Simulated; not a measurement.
# ScAl2As3: from a guess to a relaxed structure, part 2 of 4

Where does this trial cell of ScAl2As3 go when cell and atoms are let free?

DFT PBE, scalar-relativistic, plane waves, PAW.

## 3. Coarse relaxation

Input file input.yaml:

```yaml
crystal:
  lattice:
    - [4.09835933, 0.0, 0.0]
    - [-2.04917967, 3.5492833, 0.0]
    - [0.0, 0.0, 8.82482548]
  atoms:
    - { symbol: Sc, position: [0.0, 0.0, 0.0] }
    - { symbol: Al, position: [0.33333333, 0.66666667, 0.24228901] }
    - { symbol: Al, position: [0.33333333, 0.66666667, 0.75771099] }
    - { symbol: As, position: [0.0, 0.0, 0.5] }
    - { symbol: As, position: [0.66666667, 0.33333333, 0.0] }
    - { symbol: As, position: [0.66666667, 0.33333333, 0.5] }
basis:
  ecutwfc: 420
kpoints:
  mp_grid: { grid: [6, 6, 2] }
hamiltonian:
  xc: pbe
scf:
  occupations: { method: gaussian, width: 0.1 }
  lower_state_search: "off"
output:
  forces: true
  stress: true
  eigenvalues: true
relax:
  adjacent_minimum: "off"
  f_tol: 0.04
  max_steps: 70
  cell: { stress_tol: 0.4 }
```

On the command line:

```console
$ dft run input.yaml --threads 1 --pin off --max-ram 2560MiB --backend cpu --events-out ev --progress --plain --runs-dir out
```

Log:

```text
Warning: RAYON_NUM_THREADS=1 ignored (pool sized by the plan → 1); use --threads N
Engine: dft, aarch64-unknown-linux-gnu
Pseudopotentials: kind: paw
Pseudopotential: Sc, paw, valence charge 11, recommended cutoff 420 eV (normal), Sc.paw
Pseudopotential: Al, paw, valence charge 3, recommended cutoff 420 eV (normal), Al.paw
Pseudopotential: As, paw, valence charge 15, recommended cutoff 420 eV (normal), As.paw
Functional definition: PBE
  parameter kappa = 0.804
  parameter beta = 0.06672455060314922
  exchange = pbe_x(kappa = kappa, mu = beta*pi^2/3)
  correlation = pbe_c(beta = beta)
Crystal: 6 atoms, lattice volume = 128.368 Å³
Basis set: ecut = 420 eV, 2501 PW (Γ), exchange–correlation on 60×60×120 points (8 copies of the dense FFT grid, shifted against one another)
Bands: 38, of which v1, the nominal top of the filled ones, is band 31 counted from 1 (30 counted from 0)
Symmetry: 12 space group operations
Space group: P-6m2 (ITA 187), of the structure as read, at distance tolerance 5.0e-5 Å
k-points: 14 of 72 (time reversal used)
Non-local potential: Sc, projectors of the file, l = 0: 3, l = 1: 2, l = 2: 3, l = 3: 1
Non-local potential: Al, projectors of the file, l = 0: 2, l = 1: 2, l = 2: 1
Non-local potential: As, projectors of the file, l = 0: 2, l = 1: 2, l = 2: 3, l = 3: 1
PAW form: soft (Blöchl's): semilocal exchange-correlation on the pseudo side does not see the compensation charge
PAW one-centre angular grid: Sc, 590 points (default); XC on 64 Gauss nodes
PAW one-centre angular grid: Al, 110 points (default); XC on 64 Gauss nodes
PAW one-centre angular grid: As, 590 points (default); XC on 64 Gauss nodes
Initial density: superposition of atomic densities (neutral atoms: chi_scale 0, normalization atom), corrected by the library's trained network
Initial wavefunctions: pseudopotential atomic-orbital guess
Functional: x = pbe(κ = 0.804, μ = 0.2195149727645171), c = pbe(β = 0.06672455060314922)
SCF iter   1: F=—  HF=-17776.590955 eV  |F-HF|=—  |Δ(HF+E_count)|=         —  Δρ=6.11e-3  dr2=3.32e-1  ethr=1.77e-3  ⟨swp⟩=6.0  Hψ=2138  notcnv=0
preconditioner: auto → Kerker (q_TF=auto, 2.417 Å⁻¹)  [metal: Δε(μ)=0.055 eV  Ē_g=7.056 eV  σ=0.100 eV  W_gap=0.30  n_scr=36 (ndim 8)  ℏωp=16.1 eV  f_vac=0.000  D(μ)=5.25/eV (n_scr^D=36)]
SCF iter   2: F=—  HF=-17776.573332 eV  |F-HF|=—  |Δ(HF+E_count)|=   1.76e-2  Δρ=3.45e-3  dr2=1.20e-1  ethr=5.36e-4  ⟨swp⟩=1.1  Hψ=645  notcnv=0
SCF iter   3: F=—  HF=-17776.564849 eV  |F-HF|=—  |Δ(HF+E_count)|=   8.48e-3  Δρ=8.24e-4  dr2=2.49e-3  ethr=1.93e-4  ⟨swp⟩=1.6  Hψ=524  notcnv=0
SCF iter   4: F=—  HF=-17776.564093 eV  |F-HF|=—  |Δ(HF+E_count)|=   7.56e-4  Δρ=4.61e-4  dr2=5.95e-4  ethr=4.02e-6  ⟨swp⟩=2.0  Hψ=922  notcnv=0
SCF iter   5: F=—  HF=-17776.563946 eV  |F-HF|=—  |Δ(HF+E_count)|=   1.47e-4  Δρ=1.55e-4  dr2=8.48e-5  ethr=9.59e-7  ⟨swp⟩=2.0  Hψ=621  notcnv=0
SCF iter   6: F=—  HF=-17776.563917 eV  |F-HF|=—  |Δ(HF+E_count)|=   2.89e-5  Δρ=3.57e-5  dr2=2.81e-6  ethr=1.37e-7  ⟨swp⟩=2.0  Hψ=878  notcnv=0  defer=11
SCF iter   7: F=—  HF=-17776.563918 eV  |F-HF|=—  |Δ(HF+E_count)|=   1.16e-7  Δρ=1.32e-5  dr2=4.55e-7  ethr=4.53e-9  ⟨swp⟩=2.0  Hψ=935  notcnv=0  defer=11
SCF iter   8: F=-17776.563917 eV  HF=-17776.563917 eV  |F-HF|=3.94e-9  |Δ(HF+E_count)|=   2.88e-7  Δρ=5.68e-6  dr2=4.18e-8  ethr=1.61e-10  ⟨swp⟩=8.8  Hψ=2232  notcnv=0
SCF 1 converged in 8 iterations: F = -17776.563917 eV  dr2 = 4.18e-8
relax step   1: F+E_penalty+E_count = -17776.56391723 eV  Δ(F+E_penalty+E_count) = +0.000e0 eV  max|allowed force component| = 3.927e-1 eV/Å  Δτ_max = 0.0000 Å  P = +11.777 GPa  Ω = 128.368 Å³  (8 SCF iters, dr2 threshold 1.00e-7 eV, accepted)
Crystal: 6 atoms, lattice volume = 138.036 Å³
Basis set: ecut = 420 eV, 2687 PW (Γ), exchange–correlation on 60×60×120 points (8 copies of the dense FFT grid, shifted against one another)
Initial density: handed on by an earlier stage of this run
Initial wavefunctions: those handed on with the density
SCF iter   1: F=—  HF=-17777.882249 eV  |F-HF|=—  |Δ(HF+E_count)|=         —  Δρ=1.49e-2  dr2=2.21e0  ethr=3.10e-3  ⟨swp⟩=7.5  Hψ=2403  notcnv=0
preconditioner: auto → Kerker (q_TF=auto, 2.388 Å⁻¹)  [metal: Δε(μ)=0.124 eV  Ē_g=6.773 eV  σ=0.100 eV  W_gap=0.50  n_scr=36 (ndim 8)  ℏωp=15.5 eV  f_vac=0.000  D(μ)=2.38/eV (n_scr^D=10)]
SCF iter   2: F=—  HF=-17777.707468 eV  |F-HF|=—  |Δ(HF+E_count)|=   1.75e-1  Δρ=4.83e-3  dr2=3.12e-1  ethr=3.10e-3  ⟨swp⟩=2.4  Hψ=716  notcnv=0  defer=19
preconditioner: auto → Resta (q_TF=auto, 2.388 Å⁻¹)  ε∞=6.5  [insulator: Δε(μ)=0.144 eV  Ē_g=6.588 eV  σ=0.100 eV  W_gap=0.57  n_scr=36 (ndim 8)  ℏωp=15.5 eV  f_vac=0.000  D(μ)=3.77/eV (n_scr^D=24)  ε∞_Penn≈6.5]
SCF iter   3: F=—  HF=-17777.679501 eV  |F-HF|=—  |Δ(HF+E_count)|=   2.80e-2  Δρ=3.50e-3  dr2=2.05e-2  ethr=5.03e-4  ⟨swp⟩=2.1  Hψ=608  notcnv=0  defer=21
SCF iter   4: F=—  HF=-17777.677018 eV  |F-HF|=—  |Δ(HF+E_count)|=   2.48e-3  Δρ=8.79e-4  dr2=2.81e-3  ethr=3.30e-5  ⟨swp⟩=2.0  Hψ=1122  notcnv=0  defer=21
SCF iter   5: F=—  HF=-17777.676074 eV  |F-HF|=—  |Δ(HF+E_count)|=   9.44e-4  Δρ=5.13e-4  dr2=1.00e-3  ethr=4.54e-6  ⟨swp⟩=2.0  Hψ=836  notcnv=0  defer=21
SCF iter   6: F=—  HF=-17777.676067 eV  |F-HF|=—  |Δ(HF+E_count)|=   6.71e-6  Δρ=2.54e-4  dr2=3.61e-4  ethr=1.62e-6  ⟨swp⟩=2.0  Hψ=617  notcnv=0  defer=21
SCF iter   7: F=—  HF=-17777.676069 eV  |F-HF|=—  |Δ(HF+E_count)|=   2.12e-6  Δρ=8.93e-5  dr2=3.68e-5  ethr=5.83e-7  ⟨swp⟩=1.3  Hψ=520  notcnv=0  defer=21
SCF iter   8: F=—  HF=-17777.676068 eV  |F-HF|=—  |Δ(HF+E_count)|=   1.50e-6  Δρ=1.36e-5  dr2=4.14e-7  ethr=9.68e-10  ⟨swp⟩=10.2  Hψ=2930  notcnv=0
SCF iter   9: F=-17777.676067 eV  HF=-17777.676067 eV  |F-HF|=9.08e-8  |Δ(HF+E_count)|=   2.49e-7  Δρ=7.89e-6  dr2=1.26e-7  ethr=6.68e-10  ⟨swp⟩=4.1  Hψ=1898  notcnv=0
SCF 2 converged in 9 iterations: F = -17777.676067 eV  dr2 = 1.26e-7
relax step   2: F+E_penalty+E_count = -17777.67606737 eV  Δ(F+E_penalty+E_count) = -1.112e0 eV  max|allowed force component| = 4.694e-1 eV/Å  Δτ_max = 0.0509 Å  P = +3.208 GPa  Ω = 138.036 Å³  energy of the carried Pulay correction = -1.556e-3 eV  (9 SCF iters, dr2 threshold 6.00e-7 eV, accepted)
Crystal: 6 atoms, lattice volume = 138.821 Å³
Basis set: ecut = 420 eV, 2745 PW (Γ), exchange–correlation on 60×60×120 points (8 copies of the dense FFT grid, shifted against one another)
iter 1 solved again at ethr=3.32e-4 eV; its pass at ethr=3.10e-3 eV (dr2=2.06e-1 eV) is discarded
SCF iter   1: F=—  HF=-17778.130097 eV  |F-HF|=—  |Δ(HF+E_count)|=         —  Δρ=6.38e-3  dr2=2.07e-1  ethr=3.32e-4  ⟨swp⟩=1.5  Hψ=2975  notcnv=0
preconditioner: auto → Resta (q_TF=auto, 2.385 Å⁻¹)  ε∞=6.6  [insulator: Δε(μ)=0.167 eV  Ē_g=6.532 eV  σ=0.100 eV  W_gap=0.60  n_scr=36 (ndim 8)  ℏωp=15.4 eV  f_vac=0.000  D(μ)=3.59/eV (n_scr^D=22)  ε∞_Penn≈6.6]
SCF iter   2: F=—  HF=-17778.112412 eV  |F-HF|=—  |Δ(HF+E_count)|=   1.77e-2  Δρ=3.18e-3  dr2=4.88e-2  ethr=3.32e-4  ⟨swp⟩=2.0  Hψ=598  notcnv=0
SCF iter   3: F=—  HF=-17778.107560 eV  |F-HF|=—  |Δ(HF+E_count)|=   4.85e-3  Δρ=5.58e-4  dr2=4.56e-4  ethr=7.87e-5  ⟨swp⟩=2.0  Hψ=630  notcnv=0
SCF iter   4: F=—  HF=-17778.107472 eV  |F-HF|=—  |Δ(HF+E_count)|=   8.82e-5  Δρ=2.96e-4  dr2=1.43e-4  ethr=7.36e-7  ⟨swp⟩=2.0  Hψ=962  notcnv=0
SCF iter   5: F=—  HF=-17778.107369 eV  |F-HF|=—  |Δ(HF+E_count)|=   1.03e-4  Δρ=1.19e-4  dr2=2.51e-5  ethr=2.30e-7  ⟨swp⟩=2.0  Hψ=952  notcnv=0
SCF iter   6: F=—  HF=-17778.107363 eV  |F-HF|=—  |Δ(HF+E_count)|=   6.23e-6  Δρ=3.12e-5  dr2=2.01e-6  ethr=4.06e-8  ⟨swp⟩=2.0  Hψ=953  notcnv=0
SCF iter   7: F=-17778.107362 eV  HF=-17778.107362 eV  |F-HF|=4.35e-7  |Δ(HF+E_count)|=   5.58e-7  Δρ=9.25e-6  dr2=2.18e-7  ethr=9.68e-10  ⟨swp⟩=8.1  Hψ=2842  notcnv=0
SCF 3 converged in 7 iterations: F = -17778.107362 eV  dr2 = 2.18e-7
relax step   3: F+E_penalty+E_count = -17778.10736166 eV  Δ(F+E_penalty+E_count) = -4.313e-1 eV  max|allowed force component| = 2.706e-1 eV/Å  Δτ_max = 0.1147 Å  P = +0.018 GPa  Ω = 138.821 Å³  energy of the carried Pulay correction = -1.677e-3 eV  (7 SCF iters, dr2 threshold 6.00e-7 eV, accepted)
[... from here on, the SCF cycles and remarks between the steps are left out ...]
relax step   4: F+E_penalty+E_count = -17778.25485612 eV  Δ(F+E_penalty+E_count) = -1.475e-1 eV  max|allowed force component| = 1.737e-1 eV/Å  Δτ_max = 0.0880 Å  P = -0.149 GPa  Ω = 134.732 Å³  energy of the carried Pulay correction = -1.037e-3 eV  (6 SCF iters, dr2 threshold 6.00e-7 eV, accepted)
relax step   5: F+E_penalty+E_count = -17778.38728513 eV  Δ(F+E_penalty+E_count) = -1.324e-1 eV  max|allowed force component| = 1.429e-1 eV/Å  Δτ_max = 0.0959 Å  P = +0.377 GPa  Ω = 129.897 Å³  energy of the carried Pulay correction = -2.538e-4 eV  (8 SCF iters, dr2 threshold 6.00e-7 eV, accepted)
relax step   6: F+E_penalty+E_count = -17778.75712099 eV  Δ(F+E_penalty+E_count) = -3.698e-1 eV  max|allowed force component| = 1.330e-2 eV/Å  Δτ_max = 0.0649 Å  P = +0.409 GPa  Ω = 125.469 Å³  energy of the carried Pulay correction = +4.895e-4 eV  (8 SCF iters, dr2 threshold 6.00e-7 eV, accepted)
relax step   7: F+E_penalty+E_count = -17779.24053210 eV  Δ(F+E_penalty+E_count) = -4.834e-1 eV  max|allowed force component| = 3.153e-1 eV/Å  Δτ_max = 0.0051 Å  P = +0.243 GPa  Ω = 120.651 Å³  energy of the carried Pulay correction = +1.328e-3 eV  (7 SCF iters, dr2 threshold 6.00e-7 eV, accepted)
relax step   8: F+E_penalty+E_count = -17779.63565052 eV  Δ(F+E_penalty+E_count) = -3.951e-1 eV  max|allowed force component| = 5.251e-1 eV/Å  Δτ_max = 0.0584 Å  P = +1.012 GPa  Ω = 115.364 Å³  energy of the carried Pulay correction = +2.287e-3 eV  (8 SCF iters, dr2 threshold 6.00e-7 eV, accepted)
relax step   9: F+E_penalty+E_count = -17779.63499874 eV  Δ(F+E_penalty+E_count) = +6.518e-4 eV  max|allowed force component| = 3.037e-2 eV/Å  Δτ_max = 0.1937 Å  P = +2.622 GPa  Ω = 110.768 Å³  energy of the carried Pulay correction = +3.155e-3 eV  (7 SCF iters, dr2 threshold 6.00e-7 eV, rejected (line search))
relax step  10: F+E_penalty+E_count = -17779.73855611 eV  Δ(F+E_penalty+E_count) = -1.029e-1 eV  max|allowed force component| = 2.137e-1 eV/Å  Δτ_max = 0.0969 Å  P = +0.401 GPa  Ω = 114.761 Å³  energy of the carried Pulay correction = +2.399e-3 eV  (9 SCF iters, accepted)
relax step  11: F+E_penalty+E_count = -17779.74710109 eV  Δ(F+E_penalty+E_count) = -8.545e-3 eV  max|allowed force component| = 1.837e-1 eV/Å  Δτ_max = 0.1000 Å  P = +0.308 GPa  Ω = 114.279 Å³  energy of the carried Pulay correction = +2.489e-3 eV  (6 SCF iters, dr2 threshold 6.00e-7 eV, accepted)
relax step  12: F+E_penalty+E_count = -17779.75350005 eV  Δ(F+E_penalty+E_count) = -6.399e-3 eV  max|allowed force component| = 8.025e-3 eV/Å  Δτ_max = 0.0393 Å  P = +0.135 GPa  Ω = 114.599 Å³  energy of the carried Pulay correction = +2.429e-3 eV  (6 SCF iters, dr2 threshold 6.00e-7 eV, accepted)
relax step  13: F+E_penalty+E_count = -17779.78679322 eV  Δ(F+E_penalty+E_count) = -3.329e-2 eV  max|allowed force component| = 7.451e-3 eV/Å  Δτ_max = 0.0000 Å  P = +0.565 GPa  Ω = 114.599 Å³  stress off target by 8.20e-1 GPa  SCF on the basis re-selected at this cell (its energy is not comparable with the rows above)  (6 SCF iters)
relax step  14: F+E_penalty+E_count = -17779.78878752 eV  Δ(F+E_penalty+E_count) = -1.994e-3 eV  max|allowed force component| = 9.412e-4 eV/Å  Δτ_max = 0.0025 Å  P = +0.049 GPa  Ω = 115.359 Å³  energy of the carried Pulay correction = -1.394e-4 eV  (5 SCF iters, dr2 threshold 6.00e-7 eV, accepted)
iter 1 solved again at ethr=3.87e-8 eV; its pass at ethr=3.10e-3 eV (dr2=2.40e-5 eV) is discarded
SCF iter   1: F=—  HF=-17779.788927 eV  |F-HF|=—  |Δ(HF+E_count)|=         —  Δρ=1.82e-5  dr2=3.20e-7  ethr=3.87e-8  ⟨swp⟩=3.0  Hψ=3264  notcnv=0
preconditioner: auto → Kerker (q_TF=auto, 2.460 Å⁻¹)  [metal: Δε(μ)=0.044 eV  Ē_g=6.821 eV  σ=0.100 eV  W_gap=0.24  n_scr=22 (ndim 8)  ℏωp=16.9 eV  f_vac=0.000  D(μ)=4.82/eV (n_scr^D=40)]
SCF iter   2: F=—  HF=-17779.788926 eV  |F-HF|=—  |Δ(HF+E_count)|=   1.33e-6  Δρ=1.14e-5  dr2=1.66e-7  ethr=5.17e-10  ⟨swp⟩=2.0  Hψ=971  notcnv=0
SCF iter   3: F=—  HF=-17779.788926 eV  |F-HF|=—  |Δ(HF+E_count)|=   6.04e-8  Δρ=3.52e-6  dr2=2.59e-8  ethr=2.68e-10  ⟨swp⟩=2.0  Hψ=709  notcnv=0
SCF iter   4: F=-17779.788926 eV  HF=-17779.788926 eV  |F-HF|=9.50e-10  |Δ(HF+E_count)|=   1.05e-8  Δρ=1.35e-6  dr2=1.91e-9  ethr=6.19e-12  ⟨swp⟩=3.2  Hψ=2048  notcnv=0
SCF 15 converged in 4 iterations: F = -17779.788926 eV  dr2 = 1.91e-9
relax step  15: F+E_penalty+E_count = -17779.78892589 eV  Δ(F+E_penalty+E_count) = -1.384e-4 eV  max|allowed force component| = 8.129e-4 eV/Å  Δτ_max = 0.0000 Å  P = +0.049 GPa  Ω = 115.359 Å³  stress off target by 7.69e-2 GPa  SCF on the basis re-selected at this cell (its energy is not comparable with the rows above)  (4 SCF iters)
basis re-selected at this cell: Δ(F+E_penalty+E_count) = -1.384e-4 eV, ΔP = +0.001 GPa vs the last step (what re-selecting the basis moved, of the pressure what is left beyond the Pulay correction that the steps carried, after the strain that the cell walked since its last selection, with what the two solves' SCF thresholds leave and, on support functions, any second-order correction that the steps lacked; it is no measure of the basis error at this ecutwfc). This SCF's stress stands 7.69e-2 GPa from its target on what of the cell is left free (relax.cell.stress_tol is 4.00e-1 GPa) and its largest allowed force component is 8.13e-4 eV/Å (relax.f_tol is 4.00e-2 eV/Å): within both
SCF converged after 4 iterations
Free energy (F): -17779.788926 eV
Harris-Foulkes:  -17779.788926 eV  (|F-HF|=9.50e-10)
Internal energy: -17779.764817 eV  (E = F + TS)
E sigma→0 (E₀):  -17779.776872 eV
Entropy (-TS):   -0.024109 eV (-4.018 meV/atom)
Fermi energy:    10.363027 eV
--- Per-component energies (eV) ---
  E_band       = -815.269789
  E_kinetic    = 612.338558
  E_local      = -6550.003523  (includes V_loc(G=0)·N_el)
  E_nonlocal   = -1908.266968
  E_hartree    = 3440.078200
  E_xc         = -421.889474
  E_vxc        = -425.359615  (∫ρ·V_xc dr)
  E_paw        = -7393.465052  (= ΣΔE_a)
  E_vpaw       = 575.866407  (= ΣTr[D̂ρ^β])
  E_aug_tail   = 0.000030  (compensation charges beyond the density's cutoff)
  E_ewald      = -5558.556589
  E_smearing   = -0.024109  (= −TS)
  E_closure    = 0.000000  (closes the sum)
  Σ components = -17779.788926   (vs F -17779.788926, Δ=0.00e0)
--- Forces (eV/Å), atoms counted from 1 ---
  atom   1  Sc    -0.00000000    -0.00000000    -0.00000000
  atom   2  Al     0.00000000     0.00000000     0.00081287
  atom   3  Al     0.00000000     0.00000000    -0.00081287
  atom   4  As    -0.00000000     0.00000000    -0.00000000
  atom   5  As     0.00000000    -0.00000000    -0.00000000
  atom   6  As     0.00000000     0.00000000     0.00000000
  max |Σ_I F_I| component: 6.09e-17 eV/Å
--- Stress (GPa, compression-positive) ---
        0.076924      -0.000000       0.000000
       -0.000000       0.076924       0.000000
        0.000000       0.000000      -0.005491
  P = ⅓ Tr σ = 0.0495 GPa (0.495 kbar)
--- Band table (eV; the first three rows and the last of 14) ---
  k-point 0: bands = ["-39.3754", "-25.5547", "-25.5547", "-25.4412", "-25.4412", "-25.4173", "-25.4173", "-25.4143", "-25.3490", "-25.3490", "-25.3263", "-24.8281", "-24.8083", "-24.8083", "-24.7599", "-24.7599", "-18.0526", "-18.0112", "-18.0112", "-3.1565", "-0.1641", "2.5418", "4.0957", "6.3051", "6.3051", "6.4957", "7.3846", "7.3846", "9.2753", "9.2753", "9.5971", "9.7437", "10.9359", "10.9359", "12.0609", "12.1266", "13.0412", "13.0412"]
  k-point 1: bands = ["-39.3754", "-25.5547", "-25.5547", "-25.4412", "-25.4412", "-25.4173", "-25.4173", "-25.4148", "-25.3489", "-25.3489", "-25.3255", "-24.8290", "-24.8083", "-24.8083", "-24.7599", "-24.7599", "-18.0525", "-18.0111", "-18.0111", "-2.8521", "-0.9142", "2.3919", "5.6671", "6.5655", "6.5655", "7.0602", "7.3823", "7.3823", "8.1904", "8.3859", "8.3859", "9.0199", "10.6362", "11.5387", "11.5387", "12.1500", "12.1500", "14.3546"]
  k-point 2: bands = ["-39.3754", "-25.5555", "-25.5552", "-25.4413", "-25.4411", "-25.4239", "-25.4163", "-25.4067", "-25.3492", "-25.3490", "-25.3267", "-24.8282", "-24.8083", "-24.8083", "-24.7598", "-24.7596", "-18.0524", "-18.0142", "-18.0120", "-2.9569", "-0.1142", "1.9511", "4.2919", "5.0539", "5.7984", "6.9613", "7.8349", "8.1661", "8.9554", "9.4289", "9.8038", "10.3253", "10.6637", "11.0726", "12.1722", "12.1767", "12.3315", "12.6172"]
  k-point 13: bands = ["-39.3751", "-25.5605", "-25.5548", "-25.4416", "-25.4405", "-25.4332", "-25.4111", "-25.3966", "-25.3498", "-25.3486", "-25.3272", "-24.8296", "-24.8084", "-24.8084", "-24.7593", "-24.7584", "-18.0513", "-18.0213", "-18.0184", "-0.8895", "-0.8883", "-0.2454", "2.9289", "4.4683", "5.4571", "8.3177", "8.6291", "9.0954", "9.2183", "9.3480", "9.7348", "10.0859", "10.8560", "11.6216", "12.4750", "13.2807", "13.5102", "13.9646"]
--- Relaxed structure (13 steps of the walk, 12 accepted, 2 SCFs on fresh bases) ---
  F+E_penalty+E_count = -17779.78892589 eV   max|allowed force component| = 8.129e-4 eV/Å   (the final SCF, on the basis selected at the relaxed cell)
  cell:  # Å, volume = 115.3589 Å³
    - [4.769307657981835, 3.359345565501107e-9, -1.3096108371940842e-17]
    - [-2.3846538319001955, 4.130341588596261, 6.548054193959044e-18]
    - [-2.819930158384223e-17, -8.756428112970857e-33, 5.8561201889024055]
  atoms:
    - { symbol: Sc, position: [-2.2373519869801444e-34, 4.5218752441576485e-35, -1.6381093313670138e-20] }
    - { symbol: Al, position: [0.33333333333333337, 0.6666666666666666, 0.2650647070727841] }
    - { symbol: Al, position: [0.3333333333333333, 0.6666666666666666, 0.7349352929272158] }
    - { symbol: As, position: [0.0, -9.948125536837107e-35, 0.49999999999999994] }
    - { symbol: As, position: [0.6666666666666667, 0.3333333333333333, -1.638109331366969e-20] }
    - { symbol: As, position: [0.6666666666666667, 0.3333333333333333, 0.49999999999999994] }
```

It took 98 s on 1 thread of Arm Neoverse V2, shared host; peak memory 0.38 GiB.

The steps of the relaxation:

| step | energy from step 1 (eV/cell) | largest force component (eV/Å) | pressure (GPa) | volume (Å³) |
| --- | --- | --- | --- | --- |
| 1 | 0.0000 | 0.3927 | 11.78 | 128.37 |
| 2 | -1.1122 | 0.4694 | 3.21 | 138.04 |
| 3 | -1.5434 | 0.2706 | 0.02 | 138.82 |
| 4 | -1.6909 | 0.1737 | -0.15 | 134.73 |
| 5 | -1.8234 | 0.1429 | 0.38 | 129.90 |
| 6 | -2.1932 | 0.0133 | 0.41 | 125.47 |
| 7 | -2.6766 | 0.3153 | 0.24 | 120.65 |
| 8 | -3.0717 | 0.5251 | 1.01 | 115.36 |
| 9 | -3.0711 | 0.0304 | 2.62 | 110.77 |
| 10 | -3.1746 | 0.2137 | 0.40 | 114.76 |
| 11 | -3.1832 | 0.1837 | 0.31 | 114.28 |
| 12 | -3.1896 | 0.0080 | 0.13 | 114.60 |
| 13 | -3.2229 | 0.0075 | 0.56 | 114.60 |
| 14 | -3.2249 | 0.0009 | 0.05 | 115.36 |
| 15 | -3.2250 | 0.0008 | 0.05 | 115.36 |

Step 1 is the start. Steps 13, 15 each repeat the geometry before them on a plane-wave basis chosen anew, so the energy can jump there without any move. Step 9 was tried and not accepted.

|  | before | after | change |
| --- | --- | --- | --- |
| a (Å) | 4.098 | 4.769 | +16.4 % |
| b (Å) | 4.098 | 4.769 | +16.4 % |
| c (Å) | 8.825 | 5.856 | -33.6 % |
| volume (Å³/atom) | 21.39 | 19.23 | -10.1 % |
| shortest distance (Å) | 2.366 | 2.752 | +16.3 % |
| space group (0.01 Å) | P-6m2 | P-6m2 | same |

Forces and stress were held to the start's 12 operations: a distortion of lower symmetry was not tested.

## 4. Coarse relaxation, continued

The end of the coarse run is made exact in the group found at a tolerance of 0.06 Å and reduced to its primitive cell.

Input file input.yaml:

```yaml
crystal:
  lattice:
    - [4.769307658, 0.0, 0.0]
    - [-2.384653829, 4.1303415903, 0.0]
    - [0.0, 0.0, 5.8561201889]
  atoms:
    - { symbol: Sc, position: [0.0, 0.0, 0.0] }
    - { symbol: Al, position: [0.3333333333, 0.6666666667, 0.2650647071] }
    - { symbol: Al, position: [0.3333333333, 0.6666666667, 0.7349352929] }
    - { symbol: As, position: [0.0, 0.0, 0.5] }
    - { symbol: As, position: [0.6666666667, 0.3333333333, 0.0] }
    - { symbol: As, position: [0.6666666667, 0.3333333333, 0.5] }
basis:
  ecutwfc: 420
kpoints:
  mp_grid: { grid: [6, 6, 4] }
hamiltonian:
  xc: pbe
scf:
  occupations: { method: gaussian, width: 0.1 }
  lower_state_search: "off"
output:
  forces: true
  stress: true
  eigenvalues: true
relax:
  adjacent_minimum: "off"
  f_tol: 0.04
  max_steps: 70
  cell: { stress_tol: 0.4 }
```

On the command line:

```console
$ dft run input.yaml --threads 1 --pin off --max-ram 2560MiB --backend cpu --events-out ev --progress --plain --runs-dir out
```

Log, shortened:

```text
[...]
relax step   6: F+E_penalty+E_count = -17779.81746883 eV  Δ(F+E_penalty+E_count) = -5.221e-5 eV  max|allowed force component| = 5.570e-3 eV/Å  Δτ_max = 0.0000 Å  P = -0.017 GPa  Ω = 115.257 Å³  stress off target by 5.12e-2 GPa  SCF on the basis re-selected at this cell (its energy is not [...]
SCF converged after 4 iterations
Free energy (F): -17779.817469 eV
[...]
E sigma→0 (E₀):  -17779.809352 eV
[...]
    - { symbol: Al, position: [0.33333333333333326, 0.6666666666666665, 0.2608751202117448] }
    - { symbol: Al, position: [0.33333333333333326, 0.6666666666666665, 0.7391248797882553] }
    - { symbol: As, position: [-1.3384364027995092e-34, -3.8857358047418644e-35, 0.4999999999999999] }
    - { symbol: As, position: [0.6666666666666665, 0.33333333333333326, 1.234266758550662e-19] }
    - { symbol: As, position: [0.6666666666666665, 0.33333333333333326, 0.4999999999999999] }
```

It took 52 s on 1 thread of Arm Neoverse V2, shared host; peak memory 0.39 GiB.

(Continued in part 3 of 4.)
